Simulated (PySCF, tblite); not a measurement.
**C6H15FGe: geometry, infrared bands and NMR shifts**

Wanted: the infrared bands and NMR shifts of C6H15FGe (`CC(C)(C)[C@H](F)[CH2][GeH3]`), by calculation.

Computed with tblite 0.8.0 and PySCF 2.14.0, with density-fitted response routines of our own, on a single molecule in the gas phase. Atoms count from 0, in the outputs and in this text.

**1. The starting structure**

23 atoms, charge 0, multiplicity 1; geometry from: force field or distance geometry start.

Bonds of the start (Å): C0–C1 1.53, C1–C2 1.55, C1–C3 1.54, C1–C4 1.57, C4–F5 1.38, C4–C6 1.55, C6–Ge7 1.96, C0–H8 1.11, C0–H9 1.12, C0–H10 1.11, C2–H11 1.12, C2–H12 1.12, C2–H13 1.11, C3–H14 1.11, C3–H15 1.12, C3–H16 1.10, C4–H17 1.11, C6–H18 1.11, C6–H19 1.10, Ge7–H20 1.54, Ge7–H21 1.55, Ge7–H22 1.56.

**2. Geometry optimisation with GFN2-xTB**

The job: settings as JSON, then the geometry in Å.

```
{"job": {"kind": "relax", "xc": "GFN2-xTB", "basis": "xTB"}, "charge": 0, "multiplicity": 1}
C     -1.546700     1.193200    -0.353300
C     -1.017400    -0.162700     0.118900
C     -1.862500    -0.647800     1.323900
C     -1.155100    -1.194600    -1.018200
C      0.471900    -0.054400     0.607700
F      0.551200     0.818900     1.673200
C      1.460100     0.414500    -0.489000
Ge     3.293800     0.402400     0.201800
H     -1.416100     1.969800     0.431500
H     -2.643900     1.122200    -0.581300
H     -1.042400     1.529500    -1.278000
H     -2.939500    -0.765100     1.022300
H     -1.838600     0.088900     2.166200
H     -1.504700    -1.625600     1.695300
H     -2.229400    -1.376700    -1.238900
H     -0.693700    -2.168600    -0.707800
H     -0.675300    -0.841200    -1.941900
H      0.805100    -1.058600     0.956000
H      1.226100     1.448400    -0.806300
H      1.439400    -0.264000    -1.355900
H      4.254300     0.852800    -0.920500
H      3.652400    -1.034000     0.658100
H      3.406200     1.379500     1.410600
```

Started as:

```
$ OMP_NUM_THREADS=1 python probes_run.py task.json out
```

The driver reads the jobs from task.json and runs them one after another.

What it wrote:

```text
step      E/eV     max force
  0    -738.79940    1.347
  1    -738.93847    0.652
  2    -739.01500    0.462
  3    -739.03272    0.311
  4    -739.04535    0.221
  5    -739.05004    0.164
  6    -739.05720    0.200
  7    -739.06032    0.156
  8    -739.06283    0.089
  9    -739.06425    0.083
 10    -739.06526    0.079
 11    -739.06589    0.061
 12    -739.06642    0.062
 13    -739.06690    0.048
 14    -739.06737    0.053
 15    -739.06782    0.051
 16    -739.06829    0.057
 17    -739.06883    0.058
 18    -739.06951    0.062
 19    -739.07032    0.077
 20    -739.07118    0.078
 21    -739.07200    0.078
 22    -739.07282    0.075
 23    -739.07379    0.118
 24    -739.07504    0.132
 25    -739.07647    0.100
 26    -739.07774    0.076
 27    -739.07866    0.051
 28    -739.07931    0.061
 29    -739.07983    0.051
 30    -739.08030    0.053
 31    -739.08080    0.047
 32    -739.08143    0.071
 33    -739.08226    0.091
 34    -739.08316    0.076
 35    -739.08387    0.063
 36    -739.08433    0.042
 37    -739.08467    0.044
 38    -739.08499    0.044
 39    -739.08530    0.041
 40    -739.08560    0.040
 41    -739.08592    0.054
 42    -739.08627    0.057
 43    -739.08659    0.041
 44    -739.08687    0.044
 45    -739.08722    0.052
 46    -739.08778    0.096
 47    -739.08868    0.131
 48    -739.08973    0.122
 49    -739.09050    0.067
 50    -739.09097    0.047
 51    -739.09133    0.047
 52    -739.09182    0.065
 53    -739.09249    0.070
 54    -739.09315    0.055
 55    -739.09372    0.058
 56    -739.09428    0.060
 57    -739.09496    0.083
 58    -739.09583    0.078
 59    -739.09670    0.067
 60    -739.09742    0.065
 61    -739.09812    0.075
 62    -739.09902    0.087
 63    -739.10065    0.082
 64    -739.10168    0.057
 65    -739.10235    0.057
 66    -739.10282    0.057
 67    -739.10344    0.064
 68    -739.10422    0.076
 69    -739.10514    0.077
 70    -739.10602    0.047
 71    -739.10645    0.034
 72    -739.10670    0.029
 73    -739.10692    0.030
 74    -739.10706    0.030
 75    -739.10718    0.027
 76    -739.10733    0.023
 77    -739.10753    0.033
 78    -739.10778    0.035
 79    -739.10803    0.035
 80    -739.10826    0.032
 81    -739.10846    0.032
 82    -739.10865    0.044
 83    -739.10885    0.041
 84    -739.10907    0.029
 85    -739.10935    0.035
 86    -739.10962    0.033
 87    -739.10987    0.035
 88    -739.11009    0.034
 89    -739.11028    0.033
 90    -739.11048    0.028
 91    -739.11066    0.030
 92    -739.11081    0.024
 93    -739.11095    0.029
 94    -739.11109    0.030
 95    -739.11126    0.042
 96    -739.11144    0.045
 97    -739.11164    0.035
 98    -739.11186    0.045
 99    -739.11211    0.047
100    -739.11236    0.040
101    -739.11256    0.038
102    -739.11270    0.026
103    -739.11279    0.021
104    -739.11285    0.016
105    -739.11290    0.017
106    -739.11295    0.016
107    -739.11303    0.016
108    -739.11311    0.020
109    -739.11318    0.017
110    -739.11324    0.021
111    -739.11333    0.022
112    -739.11344    0.024
113    -739.11358    0.029
114    -739.11371    0.029
115    -739.11382    0.025
116    -739.11391    0.023
117    -739.11398    0.017
118    -739.11404    0.015
119    -739.11408    0.016
120    -739.11414    0.019
121    -739.11421    0.024
122    -739.11429    0.025
123    -739.11436    0.016
124    -739.11441    0.015
125    -739.11446    0.019
126    -739.11454    0.027
127    -739.11461    0.026
128    -739.11467    0.014
129    -739.11470    0.011
130    -739.11472    0.016
131    -739.11475    0.017
132    -739.11477    0.012
133    -739.11479    0.009
```

Hardware: 1 thread of Arm Neoverse V1, shared host.

The steps of the relaxation: (not every step is listed)

| step | energy from step 0 (eV) | largest force (eV/Å) |
| --- | --- | --- |
| 0 | 0.0000 | 1.3465 |
| 1 | -0.1391 | 0.6518 |
| 2 | -0.2156 | 0.4619 |
| 3 | -0.2333 | 0.3110 |
| 4 | -0.2459 | 0.2213 |
| 5 | -0.2506 | 0.1639 |
| 6 | -0.2578 | 0.1998 |
| 7 | -0.2609 | 0.1560 |
| 8 | -0.2634 | 0.0889 |
| 20 | -0.2718 | 0.0785 |
| 32 | -0.2820 | 0.0708 |
| 44 | -0.2875 | 0.0437 |
| 56 | -0.2949 | 0.0605 |
| 68 | -0.3048 | 0.0762 |
| 80 | -0.3089 | 0.0320 |
| 92 | -0.3114 | 0.0236 |
| 104 | -0.3134 | 0.0164 |
| 116 | -0.3145 | 0.0230 |
| 128 | -0.3153 | 0.0136 |
| 129 | -0.3153 | 0.0108 |
| 130 | -0.3153 | 0.0157 |
| 131 | -0.3153 | 0.0168 |
| 132 | -0.3154 | 0.0118 |
| 133 | -0.3154 | 0.0090 |

Close pairs (by a distance rule), those that changed most:

```
   bond  before (Å)  after (Å)  change (Å)
Ge7–H22       1.558      1.488      -0.070
Ge7–H21       1.549      1.493      -0.056
Ge7–H20       1.544      1.499      -0.045
 C2–H11       1.125      1.087      -0.037
  C0–H9       1.123      1.087      -0.036
 C3–H15       1.122      1.088      -0.033
 C2–H12       1.119      1.087      -0.032
  C1–C4       1.571      1.540      -0.032
```

The final coordinates are the input of the step that follows.

**3. Infrared spectrum with GFN2-xTB**

The job: settings as JSON, then the geometry in Å.

```
{"job": {"kind": "ir", "xc": "GFN2-xTB", "basis": "xTB"}, "charge": 0, "multiplicity": 1}
C     -1.427684     1.247341    -0.185845
C     -1.009012    -0.194304     0.111597
C     -1.813945    -0.711454     1.309304
C     -1.275893    -1.083987    -1.104416
C      0.486011    -0.266732     0.472137
F      0.728638     0.571230     1.566321
C      1.482441     0.122278    -0.604355
Ge     3.170020     0.648313     0.286319
H     -1.152888     1.897247     0.641235
H     -2.505124     1.298526    -0.323033
H     -0.955612     1.619081    -1.091941
H     -2.879539    -0.660330     1.098739
H     -1.606513    -0.110628     2.191377
H     -1.556887    -1.745921     1.528434
H     -2.342798    -1.112818    -1.312065
H     -0.935742    -2.101042    -0.919245
H     -0.768191    -0.704718    -1.987809
H      0.722380    -1.272814     0.842834
H      1.114529     0.963899    -1.190110
H      1.635772    -0.713183    -1.285161
H      4.278573     0.711245    -0.721350
H      3.550528    -0.358885     1.320473
H      3.056184     1.984641     0.930869
```

What it wrote:

```text
mode    cm-1     km/mol
  1      48.9      0.20
  2      69.6      1.50
  3     121.2      1.09
  4     171.4      1.16
  5     185.9      0.46
  6     191.5      3.73
  7     225.9      0.29
  8     242.8      0.05
  9     273.2      1.93
 10     293.5      2.67
 11     339.3      5.51
 12     379.9      1.47
 13     442.2      5.11
 14     456.7     37.18
 15     478.4     39.93
 16     527.0     20.18
 17     551.8     17.80
 18     659.8     47.83
 19     768.0     37.69
 20     776.5    363.24
 21     814.7     97.89
 22     860.4    110.68
 23     867.2     89.05
 24     905.1     30.01
 25     964.0      4.36
 26     967.8     31.07
 27     968.5      2.29
 28     974.7     36.84
 29    1033.1      0.69
 30    1038.6      3.49
 31    1080.6     23.24
 32    1137.5      7.73
 33    1188.6     17.66
 34    1225.2     28.80
 35    1249.0     11.05
 36    1270.9      5.26
 37    1303.8     10.41
 38    1327.5      5.57
 39    1407.7      6.42
 40    1408.8      6.73
 41    1431.1      4.04
 42    1453.6      0.70
 43    1490.3      0.41
 44    1493.0      0.47
 45    1495.2      0.57
 46    1506.7      4.05
 47    1508.9      2.99
 48    1513.0      8.68
 49    1990.4    192.65
 50    2072.9    442.49
 51    2113.8    405.58
 52    2895.5     45.31
 53    2982.5     32.97
 54    2996.3     19.57
 55    3024.0      0.82
 56    3028.3     62.59
 57    3032.5     17.26
 58    3033.2      4.66
 59    3039.2     52.88
 60    3039.7     52.63
 61    3044.8     16.14
 62    3046.1     54.33
 63    3048.7     35.45
```

Hardware: 1 thread of Arm Neoverse V1, shared host.

Which atoms move in the most intense modes:

```
cm⁻¹  km/mol                                atoms
 776   363.2         H21 34 %, H20 30 %, H22 29 %
 815    97.9  C4 15 %, H18 14 %, C0 13 %, C6 11 %
 860   110.7         H21 48 %, H22 29 %, H20 18 %
 867    89.0         H20 42 %, H22 36 %, H21 13 %
1990   192.7         H20 65 %, H21 23 %, H22 12 %
2073   442.5                   H21 60 %, H20 32 %
2114   405.6                   H22 80 %, H21 16 %
3028    62.6                   H15 37 %, H13 32 %
```

**4. NMR shieldings: PBE0/pcSseg-1**

Settings changed since step 3:

```diff
@@ -1,2 +1,2 @@
-{"job": {"kind": "ir", "xc": "GFN2-xTB", "basis": "xTB"}, "charge": 0, "multiplicity": 1}
+{"job": {"kind": "nmr", "xc": "PBE0", "basis": "pcSseg-1"}, "charge": 0, "multiplicity": 1}
 C     -1.427684     1.247341    -0.185845
```

Level: GIAO PBE0/pcSseg-1 NMR shielding, non-relativistic, gas phase.

What it wrote:

```text
coarse grid: 80880 points
cycle   1  E = -2413.4957661309  dE = -5.969e-02  |g| = 1.009e+00  |ddm| = 4.103e+00
cycle   2  E = -2413.4524282343  dE =  4.334e-02  |g| = 1.095e+00  |ddm| = 1.216e+00
cycle   3  E = -2413.6017485932  dE = -1.493e-01  |g| = 1.249e-01  |ddm| = 7.565e-01
cycle   4  E = -2413.6035937089  dE = -1.845e-03  |g| = 5.667e-02  |ddm| = 1.086e-01
cycle   5  E = -2413.6040471733  dE = -4.535e-04  |g| = 7.125e-03  |ddm| = 4.539e-02
cycle   6  E = -2413.6040572757  dE = -1.010e-05  |g| = 2.539e-03  |ddm| = 9.535e-03
cycle   7  E = -2413.6040587656  dE = -1.490e-06  |g| = 4.207e-04  |ddm| = 2.554e-03
final grid: 172472 points
cycle   8  E = -2413.6040146692  dE = -1.996e-07  |g| = 4.763e-04  |ddm| = 3.428e-03
cycle   9  E = -2413.6040146490  dE =  2.022e-08  |g| = 5.774e-04  |ddm| = 1.051e-03
cycle  10  E = -2413.6040147224  dE = -7.343e-08  |g| = 3.554e-05  |ddm| = 5.566e-04
cycle  11  E = -2413.6040147226  dE = -2.410e-10  |g| = 1.873e-05  |ddm| = 5.489e-05
converged SCF energy = -2413.6040147226

GIAO shielding tensors (ppm)
atom      isotropic    diamagn.    paramagn.     s11        s22        s33       span
  0 C      165.772     248.315     -82.543    151.830    156.695    188.789     36.959
  1 C      149.010     244.837     -95.827    140.973    146.859    159.199     18.226
  2 C      156.719     247.620     -90.901    133.106    149.624    187.426     54.320
  3 C      159.287     249.128     -89.842    143.011    149.506    185.344     42.333
  4 C       84.653     247.797    -163.144     50.735     78.438    124.787     74.051
  5 F      366.462     478.134    -111.672    320.659    370.307    408.420     87.760
  6 C      171.038     251.695     -80.657    147.826    172.882    192.405     44.579
  7 Ge    1575.921    2753.345   -1177.424   1510.624   1547.206   1669.933    159.309
  8 H       30.358      31.958      -1.600     25.816     29.138     36.120     10.304
  9 H       31.090      31.764      -0.674     26.904     28.858     37.508     10.604
 10 H       30.701      32.201      -1.500     25.953     29.814     36.335     10.382
 11 H       30.916      31.245      -0.328     26.739     28.528     37.481     10.742
 12 H       29.971      31.215      -1.244     25.314     28.920     35.679     10.365
 13 H       30.877      31.426      -0.549     27.062     28.129     37.441     10.380
 14 H       30.831      31.621      -0.790     26.937     28.215     37.341     10.404
 15 H       31.004      32.164      -1.160     27.380     28.210     37.423     10.043
 16 H       30.837      32.260      -1.423     26.163     30.219     36.131      9.968
 17 H       27.317      34.725      -7.407     25.424     27.293     29.235      3.811
 18 H       30.085      32.943      -2.858     24.290     31.247     34.717     10.427
 19 H       30.646      31.883      -1.237     23.853     30.998     37.087     13.235
 20 H       28.238      27.978       0.260     21.379     22.568     40.767     19.387
 21 H       28.132      28.778      -0.646     21.151     23.816     39.430     18.280
 22 H       28.090      28.869      -0.778     20.691     24.177     39.402     18.711
```

Run time: 68 s. Hardware: 1 thread of Arm Neoverse V1, shared host; peak memory 1.1 GiB.

Shifts follow as δ = σ(reference) − σ, with reference shieldings (ppm) from runs at the same level and on the same kind of geometry: 1H TMS 31.72, 13C TMS 186.9, 19F CFCl3 170.9, 73Ge GeMe4 1331. The references are single molecules in the gas phase, so shifts against H2O, NH3, PH3, H3PO4 or CFCl3 are not on the usual liquid scales and can be off by tens of ppm. Atoms listed in one row are averaged.

| atoms | environment | σ (ppm) | δ (ppm) |
| --- | --- | --- | --- |
| C4 | sp3 CH bonded to F | 84.7 | 102.3 |
| C1 | quaternary sp3 carbon | 149.0 | 37.9 |
| C0, C2, C3 | methyl carbon | 160.6 | 26.3 |
| C6 | sp3 CH2 bonded to Ge | 171.0 | 15.9 |
| H17 | hydrogen on an sp3 CH bonded to F | 27.32 | 4.40 |
| H20, H21, H22 | hydrogen on a germanium bonded to C | 28.15 | 3.56 |
| H18 | hydrogen on an sp3 CH2 bonded to Ge | 30.08 | 1.63 |
| H19 | hydrogen on an sp3 CH2 bonded to Ge | 30.65 | 1.07 |
| H8, H9, H10, H11, H12 and 4 more | hydrogen on a methyl carbon | 30.73 | 0.99 |
| F5 | fluorine on an sp3 carbon | 366.5 | -195.5 |
| Ge7 | germanium bonded to C, 3 H | 1576 | -245 |

The run also stored atomic charges by several schemes (e):

```
     atoms  Mulliken    IAO  Hirshfeld  ESP fit
C0, C2, C3     -0.15  -0.42      -0.12    -0.54
        C1     -0.63   0.04       0.02     0.56
        C4      0.27   0.18       0.07     0.22
        F5     -0.35  -0.34      -0.09    -0.27
        C6     -0.49  -0.51      -0.16    -0.32
       Ge7      0.28   0.50       0.29     0.26
```

Mayer bond orders: C0–C1 1.00, C1–C2 1.02, C1–C3 1.01, C1–C4 0.96, C4–F5 0.82, C4–C6 1.00, C6–Ge7 0.91.

**5. What came out**

| quantity | value |
| --- | --- |
| strongest single infrared mode (GFN2-xTB) | 2073 cm⁻¹, 442 km/mol |
| zero-point energy (GFN2-xTB) | 119.3 kcal/mol |
| 13C shifts against TMS (PBE0/pcSseg-1, means over atoms taken as alike) | 102.3, 37.9, 26.3, 15.9 ppm |
| 1H shifts against TMS (PBE0/pcSseg-1, means over atoms taken as alike) | 4.40, 3.56, 1.63, 1.07, 0.99 ppm |
| 19F shifts against CFCl3 (PBE0/pcSseg-1) | -195.5 ppm |
| 73Ge shifts against GeMe4 (PBE0/pcSseg-1) | -245 ppm |

The optimisation took 133 steps and gained 0.315 eV; among the close pairs (by a distance rule), Ge7–H22 changed most, from 1.558 to 1.488 Å. No mode is imaginary among the 63: a minimum at this level. The strongest single mode, at 2073 cm⁻¹, moves mainly H21 and H20. Unscaled tight-binding wavenumbers are off by several per cent, some by more. Its intensities can rank the bands wrongly. C4 (sp3 CH bonded to F) lies farthest downfield among carbon, at 102.3 ppm; pulled downfield by the heteroatom. H17 (hydrogen on an sp3 CH bonded to F) lies farthest downfield among hydrogen, at 4.40 ppm; its carbon carries F, which withdraws density. At PBE0/pcSseg-1: Shielding is most anisotropic at Ge7 (span 159 ppm, paramagnetic term -1177 ppm). Spin-orbit coupling is left out, which matters for shieldings and couplings at and beside the heavy atoms.
